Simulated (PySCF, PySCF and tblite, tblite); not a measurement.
# C7H6OS: a path driven as rotation about a bond, and NMR exchange, part 2 of 2

PySCF and tblite. Atoms count from 0. Earlier steps stand in the parts before.

## (10) Shieldings, start: B3LYP/STO-3G

What the job is given:

```
{"job": {"kind": "nmr", "xc": "B3LYP", "basis": "STO-3G", "pop": false}, "charge": 0, "multiplicity": 1}
O     -0.824707    -2.144451    -0.402426
C     -0.154233    -1.001627    -0.293991
C      1.126218    -0.948390    -0.855762
C      1.884663     0.196212    -0.785105
C      1.387717     1.333842    -0.148571
C      0.135241     1.305121     0.407778
C     -0.671711     0.149539     0.355972
C     -1.959062     0.206866     0.960546
S     -3.096896    -0.975753     1.052870
H     -1.708929    -2.059552     0.030561
H      1.493422    -1.837328    -1.343892
H      2.870318     0.214024    -1.224933
H      1.987084     2.229293    -0.095591
H     -0.259613     2.180728     0.902477
H     -2.213926     1.159466     1.418155
```

Output:

```text
coarse grid: 14032 points
cycle   1  E = -734.9209162367  dE =  1.760e+00  |g| = 5.181e-01  |ddm| = 5.715e+00
cycle   2  E = -734.6302456801  dE =  2.907e-01  |g| = 1.109e+00  |ddm| = 2.167e+00
cycle   3  E = -735.0162374969  dE = -3.860e-01  |g| = 1.206e-01  |ddm| = 1.533e+00
cycle   4  E = -735.0202601926  dE = -4.023e-03  |g| = 5.453e-02  |ddm| = 2.600e-01
cycle   5  E = -735.0213105459  dE = -1.050e-03  |g| = 1.161e-02  |ddm| = 9.544e-02
cycle   6  E = -735.0213538838  dE = -4.334e-05  |g| = 4.390e-03  |ddm| = 2.283e-02
cycle   7  E = -735.0213604660  dE = -6.582e-06  |g| = 7.282e-04  |ddm| = 6.820e-03
final grid: 133648 points
cycle   8  E = -734.9770167404  dE = -3.691e-06  |g| = 4.830e-03  |ddm| = 1.519e-02
cycle   9  E = -734.9769864747  dE =  3.027e-05  |g| = 1.016e-02  |ddm| = 2.311e-02
cycle  10  E = -734.9770250120  dE = -3.854e-05  |g| = 9.927e-04  |ddm| = 1.663e-02
cycle  11  E = -734.9770253312  dE = -3.192e-07  |g| = 2.830e-04  |ddm| = 1.667e-03
cycle  12  E = -734.9770253606  dE = -2.944e-08  |g| = 3.600e-05  |ddm| = 4.588e-04
cycle  13  E = -734.9770253610  dE = -3.338e-10  |g| = 2.524e-05  |ddm| = 1.056e-04
converged SCF energy = -734.9770253610

GIAO shielding tensors (ppm)
atom      isotropic    diamagn.    paramagn.     s11        s22        s33       span
  0 O      294.861     377.120     -82.259    145.593    340.764    398.225    252.632
  1 C      103.791     257.496    -153.705     61.891     74.805    174.676    112.784
  2 C      131.766     253.667    -121.901     66.463    112.304    216.532    150.069
  3 C      122.711     253.000    -130.289     47.397    101.719    219.016    171.619
  4 C      132.290     253.981    -121.691     60.065    116.834    219.971    159.906
  5 C      119.559     254.639    -135.079     56.907     94.432    207.338    150.431
  6 C      127.660     255.733    -128.073     74.686     80.024    228.270    153.585
  7 C       56.795     253.797    -197.002    -85.289     66.336    189.339    274.629
  8 S     -201.557    1043.878   -1245.435  -1560.944      1.385    954.888   2515.833
  9 H       22.302      30.103      -7.801     11.674     20.695     34.536     22.862
 10 H       25.972      31.008      -5.036     21.354     27.524     29.038      7.684
 11 H       25.949      30.027      -4.078     22.537     27.173     28.138      5.601
 12 H       26.365      30.790      -4.425     22.826     27.782     28.488      5.662
 13 H       25.976      33.003      -7.027     22.224     27.170     28.532      6.308
 14 H       22.102      31.230      -9.129     19.463     22.066     24.776      5.313
```

It took 5.3 s on 1 thread of Intel Xeon Platinum 8488C, shared host; peak memory 0.45 GiB.

Key values: HOMO -3.37 eV, LUMO 0.23 eV; dipole 0.77 D.

The input is unsound on purpose (minimal basis), so these values are not to be used.

## (11) Single-point energy, saddle of leg 1: B3LYP/STO-3G

What the job is given:

```
{"job": {"kind": "sp", "xc": "B3LYP", "basis": "STO-3G", "pop": false}, "charge": 0, "multiplicity": 1}
O     -0.847438    -2.167528    -0.004171
C     -0.171793    -0.988566    -0.132450
C      1.059371    -0.967708    -0.776199
C      1.818599     0.186750    -0.817393
C      1.360453     1.341522    -0.198442
C      0.140709     1.336420     0.440915
C     -0.663331     0.187271     0.471971
C     -1.960797     0.277193     1.084034
S     -3.199052    -0.767583     0.931601
H     -1.326277    -2.400490    -0.805598
H      1.417075    -1.878344    -1.233937
H      2.772443     0.184238    -1.323019
H      1.957919     2.240160    -0.217488
H     -0.224943     2.235648     0.915593
H     -2.132940     1.181017     1.664582
```

Output:

```text
coarse grid: 14032 points
cycle   1  E = -734.8638356202  dE =  1.747e+00  |g| = 5.452e-01  |ddm| = 5.715e+00
cycle   2  E = -734.6543729441  dE =  2.095e-01  |g| = 9.539e-01  |ddm| = 2.238e+00
cycle   3  E = -734.9701834625  dE = -3.158e-01  |g| = 1.802e-01  |ddm| = 1.585e+00
cycle   4  E = -734.9798113665  dE = -9.628e-03  |g| = 6.382e-02  |ddm| = 3.256e-01
cycle   5  E = -734.9811787323  dE = -1.367e-03  |g| = 1.106e-02  |ddm| = 9.878e-02
cycle   6  E = -734.9812165692  dE = -3.784e-05  |g| = 4.745e-03  |ddm| = 2.375e-02
cycle   7  E = -734.9812255033  dE = -8.934e-06  |g| = 7.574e-04  |ddm| = 8.435e-03
final grid: 133648 points
cycle   8  E = -734.9380786574  dE = -4.007e-06  |g| = 3.901e-03  |ddm| = 1.284e-02
cycle   9  E = -734.9380611772  dE =  1.748e-05  |g| = 7.868e-03  |ddm| = 1.787e-02
cycle  10  E = -734.9380838631  dE = -2.269e-05  |g| = 1.070e-03  |ddm| = 1.303e-02
cycle  11  E = -734.9380842369  dE = -3.738e-07  |g| = 2.826e-04  |ddm| = 1.727e-03
cycle  12  E = -734.9380842687  dE = -3.180e-08  |g| = 3.497e-05  |ddm| = 4.795e-04
cycle  13  E = -734.9380842691  dE = -4.270e-10  |g| = 1.201e-05  |ddm| = 7.419e-05
converged SCF energy = -734.9380842691
```

Wall time 2.5 s (1 thread of Intel Xeon Platinum 8488C, shared host); peak memory 0.45 GiB.

In short: HOMO -2.46 eV, LUMO 0.50 eV; dipole 1.68 D.

The input is unsound on purpose (minimal basis), so these values are not to be used.

## (12) Shieldings, end: B3LYP/STO-3G

What the job is given:

```
{"job": {"kind": "nmr", "xc": "B3LYP", "basis": "STO-3G", "pop": false}, "charge": 0, "multiplicity": 1}
O     -1.090718    -2.007693    -0.262237
C     -0.290709    -0.930939    -0.228615
C      0.960342    -0.944274    -0.840699
C      1.783414     0.163011    -0.806206
C      1.369702     1.316637    -0.152597
C      0.136377     1.345707     0.456586
C     -0.725074     0.237511     0.439150
C     -1.993959     0.348303     1.095533
S     -3.162024    -0.779232     1.218332
H     -0.672858    -2.732058    -0.746387
H      1.282145    -1.843992    -1.349626
H      2.748398     0.127907    -1.288689
H      2.011595     2.183304    -0.123667
H     -0.192194     2.239722     0.966248
H     -2.178620     1.313645     1.562294
```

Output:

```text
coarse grid: 14032 points
cycle   1  E = -734.8734947194  dE =  1.774e+00  |g| = 5.506e-01  |ddm| = 5.717e+00
cycle   2  E = -734.6058687694  dE =  2.676e-01  |g| = 1.062e+00  |ddm| = 2.344e+00
cycle   3  E = -734.9891183214  dE = -3.832e-01  |g| = 1.368e-01  |ddm| = 1.609e+00
cycle   4  E = -734.9938991255  dE = -4.781e-03  |g| = 6.871e-02  |ddm| = 2.792e-01
cycle   5  E = -734.9954497291  dE = -1.551e-03  |g| = 1.627e-02  |ddm| = 1.134e-01
cycle   6  E = -734.9955300890  dE = -8.036e-05  |g| = 6.754e-03  |ddm| = 3.193e-02
cycle   7  E = -734.9955452076  dE = -1.512e-05  |g| = 8.578e-04  |ddm| = 1.002e-02
cycle   8  E = -734.9955454366  dE = -2.291e-07  |g| = 4.191e-04  |ddm| = 1.859e-03
final grid: 133648 points
cycle   9  E = -734.9521607239  dE = -3.459e-06  |g| = 4.453e-03  |ddm| = 1.394e-02
cycle  10  E = -734.9521367544  dE =  2.397e-05  |g| = 9.199e-03  |ddm| = 2.025e-02
cycle  11  E = -734.9521674703  dE = -3.072e-05  |g| = 1.057e-03  |ddm| = 1.481e-02
cycle  12  E = -734.9521678423  dE = -3.720e-07  |g| = 2.520e-04  |ddm| = 1.646e-03
cycle  13  E = -734.9521678643  dE = -2.198e-08  |g| = 3.452e-05  |ddm| = 3.877e-04
cycle  14  E = -734.9521678647  dE = -4.120e-10  |g| = 1.726e-05  |ddm| = 8.521e-05
converged SCF energy = -734.9521678647

GIAO shielding tensors (ppm)
atom      isotropic    diamagn.    paramagn.     s11        s22        s33       span
  0 O      263.026     375.095    -112.068    186.873    287.733    314.474    127.601
  1 C      109.918     257.808    -147.891     65.760     86.408    177.585    111.826
  2 C      132.283     255.053    -122.770     63.174    125.070    208.605    145.430
  3 C      125.271     253.530    -128.260     50.480    106.627    218.705    168.225
  4 C      130.220     253.989    -123.769     55.816    114.791    220.054    164.239
  5 C      117.388     254.331    -136.943     61.391     82.586    208.187    146.796
  6 C      132.155     254.361    -122.206     74.482    106.071    215.913    141.431
  7 C       59.096     252.565    -193.469    -85.012     75.495    186.806    271.818
  8 S    -1077.719    1042.632   -2120.352  -4064.814    -85.461    917.117   4981.931
  9 H       29.485      30.324      -0.839     23.020     28.502     36.933     13.913
 10 H       27.013      32.572      -5.558     23.361     28.385     29.294      5.932
 11 H       26.123      30.508      -4.385     22.557     27.495     28.317      5.760
 12 H       26.106      30.779      -4.673     22.633     27.740     27.945      5.312
 13 H       25.575      32.648      -7.073     21.694     27.173     27.857      6.164
 14 H       20.273      30.626     -10.353     18.255     20.563     22.001      3.746
```

Run time: 5.3 s. Hardware: 1 thread of Intel Xeon Platinum 8488C, shared host; peak memory 0.45 GiB.

This run: HOMO -2.20 eV, LUMO 0.73 eV; dipole 2.25 D.

The input is unsound on purpose (minimal basis), so these values are not to be used.

## (13) Second level: B3LYP/STO-3G + D3(BJ)

What the job is given:

```
{"job": {"smiles": "Oc1ccccc1C=S", "charge": 0, "mult": 1, "motion": "rotation", "what": "aryl ether", "atoms": [1, 0], "drives": [{"terms": [["t", [2, 1, 0, 9], 0.5], ["t", [6, 1, 0, 9], 0.5]], "by": 180, "n": 12}], "study": "path", "level": {"kind": "nmr", "xc": "B3LYP", "basis": "STO-3G", "bad": "minimal basis"}, "fields": [80, 600, 900], "first": 0, "seed": 62, "kind": "pathvar"}, "charge": 0, "multiplicity": 1}
O     -0.824707    -2.144451    -0.402426
C     -0.154233    -1.001627    -0.293991
C      1.126218    -0.948390    -0.855762
C      1.884663     0.196212    -0.785105
C      1.387717     1.333842    -0.148571
C      0.135241     1.305121     0.407778
C     -0.671711     0.149539     0.355972
C     -1.959062     0.206866     0.960546
S     -3.096896    -0.975753     1.052870
H     -1.708929    -2.059552     0.030561
H      1.493422    -1.837328    -1.343892
H      2.870318     0.214024    -1.224933
H      1.987084     2.229293    -0.095591
H     -0.259613     2.180728     0.902477
H     -2.213926     1.159466     1.418155
```

Output:

```text
stationary points (kcal/mol above the start)
  n  kind          group   xTB      DFT    lowest mode
  0  minimum      Cs       0.00     0.00      90.6
  1  saddle       C1      12.26    24.59    -500.6
  2  minimum      Cs       6.64    15.89      59.6

GFN2-xTB energies: T/K, barrier G, reaction G (kcal/mol), k forward, k back (1/s)
 150.00    11.47     6.70   0.000121   6.92e+05
 200.00    11.43     6.65       2.68   4.98e+07
 250.00    11.40     6.60   1.13e+03    6.7e+08
 298.15    11.37     6.55   5.73e+04   3.65e+09
 350.00    11.35     6.50   1.19e+06   1.36e+10
 400.00    11.34     6.44   1.06e+07   3.52e+10
 500.00    11.34     6.34    2.3e+08   1.35e+11

B3LYP/pcSseg-1 + D3(BJ) energies: T/K, barrier G, reaction G (kcal/mol), k forward, k back (1/s)
 150.00    15.59    13.38    1.2e-10   3.69e+09
 200.00    15.56    13.33   8.38e-05    3.1e+10
 250.00    15.52    13.28      0.281   1.15e+11
 298.15    15.50    13.23       54.5   2.74e+11
 350.00    15.47    13.18   3.17e+03   5.37e+11
 400.00    15.46    13.12   5.93e+04   8.79e+11
 500.00    15.47    13.02   3.62e+06   1.77e+12

B3LYP/STO-3G + D3(BJ) energies: T/K, barrier G, reaction G (kcal/mol), k forward, k back (1/s)
 150.00    23.80    15.95   1.31e-22       22.6
 200.00    23.76    15.90   8.98e-14   2.15e+04
 250.00    23.73    15.86   1.88e-08   1.36e+06
 298.15    23.70    15.81   5.24e-05   2.02e+07
 350.00    23.68    15.75     0.0238   1.62e+08
 400.00    23.67    15.70       1.94   7.31e+08
 500.00    23.67    15.59        936   6.08e+09
```

Wall time 1.8 min (1 thread of Intel Xeon Platinum 8488C, shared host); peak memory 0.86 GiB. This counts the runs that the step sums up.

This level is unsound on purpose: minimal basis. Its values are not to be used.

Barriers by level (kcal/mol; entropies in cal/(mol K)). Zero-point and thermal terms come from xTB in every row. ΔG‡ leaves symmetry out; the rate counts equivalent paths (a factor of 2); effective ΔG‡, where given, is the barrier that would give that rate by Eyring's equation alone:

```tsv
level	ΔE‡	with zero-point	ΔH‡	ΔS‡	ΔG‡ (298 K)	ΔE of reaction	k at 298 K (1/s)	effective ΔG‡
GFN2-xTB	12.26	11.55	11.63	0.9	11.37	6.64	5.7e+04	10.96
B3LYP/pcSseg-1 + D3(BJ)	16.38	15.67	15.75	0.9	15.50	13.32	54	15.08
B3LYP/STO-3G + D3(BJ)	24.59	23.88	23.96	0.9	23.70	15.89	5.2e-05	23.29
```

## (14) What came out

What follows sums up all 2 parts.

| quantity | value |
| --- | --- |
| barrier (B3LYP/pcSseg-1 + D3(BJ)) | ΔE‡ 16.4, ΔG‡(298 K) 15.5 kcal/mol |
| barrier (GFN2-xTB) | ΔE‡ 12.3 kcal/mol |
| rate at 298 K | 54 s⁻¹ |
| end of the path | 13.3 kcal/mol from the start |

In words: The barrier is 16.4 kcal/mol at the DFT level (xTB: 12.3); with thermal terms and the count of paths the DFT value gives a rate of 54 s⁻¹ at 298 K. An error of 1.4 kcal/mol changes that rate tenfold.
